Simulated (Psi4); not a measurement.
**UPBE0/def2-SVP (core potential) run of SnH2ClO2 (SMILES [OH][Sn]([OH])[Cl])**

Aim: the energy change on altering one bond length of SnH2ClO2 at UPBE0/def2-SVP (core potential), from 2 runs. 

The results are computed with Psi4 1.11.

2 further runs of the same task are left out: 2 that didn't finish.

**1. Starting point**

The species is SnH2ClO2 (6 atoms), meant as a doublet with charge 0. SMILES: `[OH][Sn]([OH])[Cl]`. The coordinates come from a PBE0-D4/def2-TZVP relaxation. This is one conformer, not always the lowest.

Bond lengths: O1–Sn2 1.969 Å, Sn2–O3 1.960 Å, Sn2–Cl4 2.349 Å, O1–H5 0.962 Å, O3–H6 0.964 Å. Angles: O1–Sn2–O3 101.9°, O1–Sn2–Cl4 109.1°, O3–Sn2–Cl4 108.0°, Sn2–O1–H5 114.3°, Sn2–O3–H6 110.7°.

**2. Energy and forces at UPBE0/def2-SVP (core potential)**

Contents of clh2o2sn.json:

```json
{
  "schema_name": "qcschema_input",
  "schema_version": 1,
  "molecule": {
    "schema_name": "qcschema_molecule",
    "schema_version": 2,
    "symbols": ["O", "Sn", "O", "Cl", "H", "H"],
    "geometry": [-0.84546347, 2.64656144, -0.29914365, 0.70260017, -0.60131085, -1.24665232, 2.37444088, -1.60229878, 1.90427702, -2.50993424, -3.54720491, -2.09117093, -2.23497909, 3.14903961, -1.35776822, 2.59289322, -0.16591795, 3.00315276],
    "molecular_charge": 0,
    "molecular_multiplicity": 2,
    "fix_symmetry": "c1"
  },
  "driver": "gradient",
  "model": {
    "method": "pbe0",
    "basis": "def2-SVP"
  },
  "keywords": {
    "reference": "uks",
    "puream": true,
    "e_convergence": 1e-09,
    "d_convergence": 1e-08,
    "scf_type": "pk",
    "dft_radial_points": 99,
    "dft_spherical_points": 590,
    "maxiter": 100
  }
}
```

The run is started by

```bash
$ psi4 --qcschema clh2o2sn.json -n 1 --memory 1600MB
```

stdout (excerpt; [...] marks lines left out):

```text
[...]
    !!!  WARNING: ECP capability is in beta. Please check occupations closely.  !!!
[...]
  Running in c1 symmetry.
[...]
  Nuclear repulsion =  256.603148435302217
[...]
  Multiplicity = 2
[...]
  Nalpha       = 29
  Nbeta        = 28
[...]
    Number of basis functions: 82
[...]
   @UKS iter   1:  -825.24630211212059   -1.41663e+00   1.17269e-02 DIIS/ADIIS
[...]
   @UKS iter  15:  -825.62243553752194   -2.27374e-12   3.48573e-09 DIIS
[...]
   @S^2 Observed:                7.545676066E-01
[...]
    Orbital Energies [Eh]
    ---------------------
    Alpha Occupied:
       1A   -101.668345     2A    -19.221691     3A    -19.218684
       4A     -9.519230     5A     -7.259688     6A     -7.251823
       7A     -7.251554     8A     -5.185107     9A     -3.519842
      10A     -3.517655    11A     -3.516533    12A     -1.105063
      13A     -1.096324    14A     -1.085179    15A     -1.082083
      16A     -1.081316    17A     -0.996343    18A     -0.972751
      19A     -0.822893    20A     -0.555856    21A     -0.499589
      22A     -0.441234    23A     -0.380668    24A     -0.371552
      25A     -0.361612    26A     -0.336306    27A     -0.328431
      28A     -0.326141    29A     -0.256598
    Alpha Virtual:
[...]
  @UKS Final Energy:  -825.62243553752194
   => Energetics <=
    Nuclear Repulsion Energy =            256.6031484353022165
    One-Electron Energy =               -1732.1541005162468991
    Two-Electron Energy =                 698.4860659478900970
    DFT Exchange-Correlation Energy =     -48.5575494044674230
    Empirical Dispersion Energy =           0.0000000000000000
    VV10 Nonlocal Energy =                  0.0000000000000000
    Total Energy =                       -825.6224355375219375
[...]
 Multipole Moments:
 ------------------------------------------------------------------------------------
     Multipole            Electronic (a.u.)      Nuclear  (a.u.)        Total (a.u.)
 ------------------------------------------------------------------------------------
 L = 1.  Multiply by 2.5417464519 to convert [e a0] to [Debye]
 Dipole X            :         21.3079614          -21.0470458            0.2609156
 Dipole Y            :          9.7956588           -8.9500208            0.8456380
 Dipole Z            :        -10.9148319           10.4396358           -0.4751961
 Magnitude           :                                                    1.0044859
[...]
  -Total Gradient:
     Atom            X                  Y                   Z
    ------   -----------------  -----------------  -----------------
       1        0.001589728835    -0.007934952777    -0.005012647463
       2       -0.005405709848     0.000476363649     0.011293390754
       3       -0.004561385441     0.005845810829    -0.007553401217
       4        0.005955085549     0.005497786700     0.001324029295
       5        0.002831880651    -0.001147618364     0.002241542748
       6       -0.000422940642    -0.002729397252    -0.002244403606
[...]
```

The result, in JSON:

```text
{
 "driver": "gradient",
 "model": {
  "method": "pbe0",
  "basis": "def2-SVP"
 },
 "success": true,
 "return_result": [0.0015897288351946204, -0.007934952776746225, -0.005012647462737302, -0.0054057098478250964, 0.00047636364916270844, 0.011293390753632587, -0.004561385440632983, 0.005845810828572662, -0.007553401217216295, 0.005955085549248021, 0.005497786699500198, 0.0013240292948494374, 0.0028318806512254435, -0.0011476183639334003, 0.00224154274772681, -0.0004229406424354626, -0.0027293972521461596, -0.002244403605545675],
 "properties": {
  "calcinfo_nbasis": 82,
  "calcinfo_nmo": 82,
  "calcinfo_nalpha": 29,
  "calcinfo_nbeta": 28,
  "calcinfo_natom": 6,
  "nuclear_repulsion_energy": 256.6031484353022,
  "return_energy": -825.6224355375219,
  "return_gradient": [0.0015897288351946204, -0.007934952776746225, -0.005012647462737302, -0.0054057098478250964, 0.00047636364916270844, 0.011293390753632587, -0.004561385440632983, 0.005845810828572662, -0.007553401217216295, 0.005955085549248021, 0.005497786699500198, 0.0013240292948494374, 0.0028318806512254435, -0.0011476183639334003, 0.00224154274772681, -0.0004229406424354626, -0.0027293972521461596, -0.002244403605545675],
  "scf_one_electron_energy": -1732.154100516247,
  "scf_two_electron_energy": 698.4860659478901,
  "scf_xc_energy": -48.55754940446742,
  "scf_dipole_moment": [0.26091557816698696, 0.8456379615115956, -0.47519610321542594],
  "scf_total_energy": -825.6224355375219,
  "scf_total_gradient": [0.0015897288351946204, -0.007934952776746225, -0.005012647462737302, -0.0054057098478250964, 0.00047636364916270844, 0.011293390753632587, -0.004561385440632983, 0.005845810828572662, -0.007553401217216295, 0.005955085549248021, 0.005497786699500198, 0.0013240292948494374, 0.0028318806512254435, -0.0011476183639334003, 0.00224154274772681, -0.0004229406424354626, -0.0027293972521461596, -0.002244403605545675],
  "scf_iterations": 15
 }
}
```

Wall time 18 s (1 thread of Intel Xeon 6975P-C (Granite Rapids), shared host); peak memory 0.88 GiB.

**3. The distorted shape, same level**

Contents of input.in:

```
memory 1600 MB

molecule {
  0 2
  O     -1.09627548     2.79673230    -0.77185297
  Sn     0.45178816    -0.45113999    -1.71936165
  O      2.37444088    -1.60229878     1.90427702
  Cl    -2.76074625    -3.39703404    -2.56388025
  H     -2.48579110     3.29921048    -1.83047754
  H      2.59289322    -0.16591795     3.00315276
  units bohr
  symmetry c1
  no_reorient
  no_com
}

set {
  reference            uks
  puream               true
  e_convergence        1e-09
  d_convergence        1e-08
  scf_type             pk
  dft_radial_points    99
  dft_spherical_points 590
  maxiter              100
}

energy_value, wavefunction = gradient("pbe0/def2-SVP", return_wfn=True)
print_variables()
```

The run is started by

```bash
$ psi4 -i input.in -o input.out -n 1
```

input.out (excerpt; [...] marks lines left out):

```text
[...]
    !!!  WARNING: ECP capability is in beta. Please check occupations closely.  !!!
[...]
  Running in c1 symmetry.
[...]
  Nuclear repulsion =  247.566917387140307
[...]
  Multiplicity = 2
[...]
  Nalpha       = 29
  Nbeta        = 28
[...]
    Number of basis functions: 82
[...]
   @UKS iter   1:  -825.21028004803088   -1.49346e+00   1.17695e-02 DIIS/ADIIS
[...]
   @UKS iter  16:  -825.60649076651885   -3.75167e-12   9.37402e-09 DIIS
[...]
   @S^2 Observed:                7.625824921E-01
[...]
  @UKS Final Energy:  -825.60649076651885
   => Energetics <=
    Nuclear Repulsion Energy =            247.5669173871403075
    One-Electron Energy =               -1714.0978349308968518
    Two-Electron Energy =                 689.4310964932016077
    DFT Exchange-Correlation Energy =     -48.5066697159640512
    Empirical Dispersion Energy =           0.0000000000000000
    VV10 Nonlocal Energy =                  0.0000000000000000
    Total Energy =                       -825.6064907665188457
[...]
 Multipole Moments:
 ------------------------------------------------------------------------------------
     Multipole            Electronic (a.u.)      Nuclear  (a.u.)        Total (a.u.)
 ------------------------------------------------------------------------------------
 L = 1.  Multiply by 2.5417464519 to convert [e a0] to [Debye]
 Dipole X            :         26.7498627          -26.6609214            0.0889413
 Dipole Y            :         55.8723119          -54.9858978            0.8864141
 Dipole Z            :         70.4858400          -71.1798529           -0.6940129
 Magnitude           :                                                    1.1292894
[...]
  -Total Gradient:
     Atom            X                  Y                   Z
    ------   -----------------  -----------------  -----------------
       1        0.001477451437    -0.006737457815    -0.003375265146
       2       -0.034718728094     0.013818522583    -0.042244661696
       3        0.021023434918    -0.001799314389     0.041183662374
       4        0.006402563004     0.004515037048     0.001410604635
       5        0.004433591532    -0.001416573303     0.001581525115
       6        0.001394804490    -0.008395905546     0.001439950488
[...]
```

Run time: 18 s. Hardware: 1 thread of Intel Xeon 6975P-C (Granite Rapids), shared host; peak memory 0.85 GiB.

**4. Summary of results**

At UPBE0/def2-SVP (core potential):

| quantity | value |
| --- | --- |
| first shape: total energy | -825.62244 Eh |
| first shape: dipole moment | 2.55 D |
| first shape: HOMO energy (highest over α and β) | -6.98 eV |
| first shape: LUMO energy (lowest over α and β) | -4.14 eV |
| first shape: ⟨S²⟩ | 0.755 |
| first shape: largest force on an atom | 0.644 eV/Å |
| distorted shape: total energy | -825.60649 Eh |
| distorted shape: dipole moment | 2.87 D |
| distorted shape: HOMO energy (highest over α and β) | -7.29 eV |
| distorted shape: LUMO energy (lowest over α and β) | -4.48 eV |
| distorted shape: ⟨S²⟩ | 0.763 |
| distorted shape: largest force on an atom | 2.900 eV/Å |
| energy change with the Sn2–O3 bond stretched from 1.960 to 2.255 Å | 0.434 eV |

**Reading.** With the Sn2–O3 bond stretched from 1.960 to 2.255 Å the energy rises by 0.43 eV (10.0 kcal/mol). The first shape isn't relaxed at this level, so the change isn't measured from a minimum. The largest force (first shape) is 0.64 eV/Å: the shape isn't a stationary point for this species at this level.
